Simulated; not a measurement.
# C12H20O4Sn: the cost of one run

Program: an electronic-structure code. Level of theory: DFT PBE+D3(BJ), Gaussian basis def2-SVP, and further levels as typed in the inputs. These are calculated values, not measurements.

### 1 The starting structure

Bond lengths (14 of 38 bonds, heavy atoms first): Sn1–O2 2.180 Å, Sn1–O3 2.180 Å, O2–C4 1.288 Å, O3–C5 1.288 Å, C4–C6 1.404 Å, C5–C6 1.404 Å, C4–C8 1.506 Å, C5–C9 1.506 Å, Sn1–O16 2.180 Å, Sn1–O17 2.180 Å, O16–C18 1.288 Å, O17–C19 1.288 Å, C18–C20 1.404 Å, C19–C20 1.404 Å. Angles (14 of 73 angles, heavy atoms first): Sn1–O2–C4 126.4°, O2–Sn1–O3 86.0°, O2–Sn1–O16 180.0°, O2–Sn1–O17 94.0°, O2–Sn1–C30 90.0°, O2–Sn1–C31 90.0°, O3–Sn1–O16 94.0°, O3–Sn1–O17 180.0°, O3–Sn1–C30 90.0°, O3–Sn1–C31 90.0°, O16–Sn1–O17 86.0°, O16–Sn1–C30 90.0°, O16–Sn1–C31 90.0°, O17–Sn1–C30 90.0°.

Structure file:

```xyz
37

Sn    0.0000    0.0000    0.0000
O     1.5943    1.4868    0.0000
O     1.5943   -1.4868    0.0000
C     2.8600    1.2500    0.0000
C     2.8600   -1.2500    0.0000
C     3.5000    0.0000    0.0000
H     4.5800    0.0000    0.0000
C     3.7000    2.5000    0.0000
C     3.7000   -2.5000    0.0000
H     3.9024    2.8013   -1.0279
H     3.1636    3.2978    0.5139
H     4.6413    2.3048    0.5139
H     3.9024   -2.8013   -1.0279
H     4.6413   -2.3048    0.5139
H     3.1636   -3.2978    0.5139
O    -1.5943   -1.4868    0.0000
O    -1.5943    1.4868    0.0000
C    -2.8600   -1.2500    0.0000
C    -2.8600    1.2500    0.0000
C    -3.5000    0.0000    0.0000
H    -4.5800    0.0000    0.0000
C    -3.7000   -2.5000    0.0000
C    -3.7000    2.5000    0.0000
H    -3.9024   -2.8013   -1.0279
H    -3.1636   -3.2978    0.5139
H    -4.6413   -2.3048    0.5139
H    -3.9024    2.8013   -1.0279
H    -4.6413    2.3048    0.5139
H    -3.1636    3.2978    0.5139
C     0.0000    0.0000    2.1200
C     0.0000    0.0000   -2.1200
H    -1.0279    0.0000    2.4830
H     0.5139   -0.8902    2.4830
H     0.5139    0.8902    2.4830
H    -1.0279    0.0000   -2.4830
H     0.5139    0.8902   -2.4830
H     0.5139   -0.8902   -2.4830
```

### 2 Relaxing the atoms: C12H20O4Sn

input.yaml reads:

```yaml
relax:
  f_tol: 0.003
  max_steps: 200
crystal:
  periodic: [false, false, false]
  atoms:
    - { symbol: Sn, position_ang: [0.0, 0.0, 0.0] }
    - { symbol: O, position_ang: [1.59435, 1.48676, 0.0] }
    - { symbol: O, position_ang: [1.59435, -1.48676, 0.0] }
    - { symbol: C, position_ang: [2.86, 1.25, 0.0] }
    - { symbol: C, position_ang: [2.86, -1.25, 0.0] }
    - { symbol: C, position_ang: [3.5, 0.0, 0.0] }
    - { symbol: H, position_ang: [4.58, 0.0, 0.0] }
    - { symbol: C, position_ang: [3.7, 2.5, 0.0] }
    - { symbol: C, position_ang: [3.7, -2.5, 0.0] }
    - { symbol: H, position_ang: [3.90245, 2.80127, -1.02787] }
    - { symbol: H, position_ang: [3.16362, 3.29776, 0.51394] }
    - { symbol: H, position_ang: [4.64129, 2.30477, 0.51394] }
    - { symbol: H, position_ang: [3.90245, -2.80127, -1.02787] }
    - { symbol: H, position_ang: [4.64129, -2.30477, 0.51394] }
    - { symbol: H, position_ang: [3.16362, -3.29776, 0.51394] }
    - { symbol: O, position_ang: [-1.59435, -1.48676, 0.0] }
    - { symbol: O, position_ang: [-1.59435, 1.48676, 0.0] }
    - { symbol: C, position_ang: [-2.86, -1.25, 0.0] }
    - { symbol: C, position_ang: [-2.86, 1.25, 0.0] }
    - { symbol: C, position_ang: [-3.5, 0.0, 0.0] }
    - { symbol: H, position_ang: [-4.58, 0.0, 0.0] }
    - { symbol: C, position_ang: [-3.7, -2.5, 0.0] }
    - { symbol: C, position_ang: [-3.7, 2.5, 0.0] }
    - { symbol: H, position_ang: [-3.90245, -2.80127, -1.02787] }
    - { symbol: H, position_ang: [-3.16362, -3.29776, 0.51394] }
    - { symbol: H, position_ang: [-4.64129, -2.30477, 0.51394] }
    - { symbol: H, position_ang: [-3.90245, 2.80127, -1.02787] }
    - { symbol: H, position_ang: [-4.64129, 2.30477, 0.51394] }
    - { symbol: H, position_ang: [-3.16362, 3.29776, 0.51394] }
    - { symbol: C, position_ang: [0.0, 0.0, 2.12] }
    - { symbol: C, position_ang: [0.0, 0.0, -2.12] }
    - { symbol: H, position_ang: [-1.02787, 0.0, 2.48297] }
    - { symbol: H, position_ang: [0.51394, -0.89016, 2.48297] }
    - { symbol: H, position_ang: [0.51394, 0.89016, 2.48297] }
    - { symbol: H, position_ang: [-1.02787, 0.0, -2.48297] }
    - { symbol: H, position_ang: [0.51394, 0.89016, -2.48297] }
    - { symbol: H, position_ang: [0.51394, -0.89016, -2.48297] }
basis:
  gaussian: { orbitals: def2-SVP }
hamiltonian:
  xc: pbe
  dispersion: d3bj
```

On the command line:

```
$ dft run input.yaml --threads 8 --pin off --max-ram 20480MiB --backend cpu --events-out ev --progress --plain --runs-dir out
```

What time and memory should one allow on 8 threads of Intel Xeon Platinum 8375C at 2.90GHz (Ice Lake), shared host?

About 11 min, with a peak of 1 GiB.
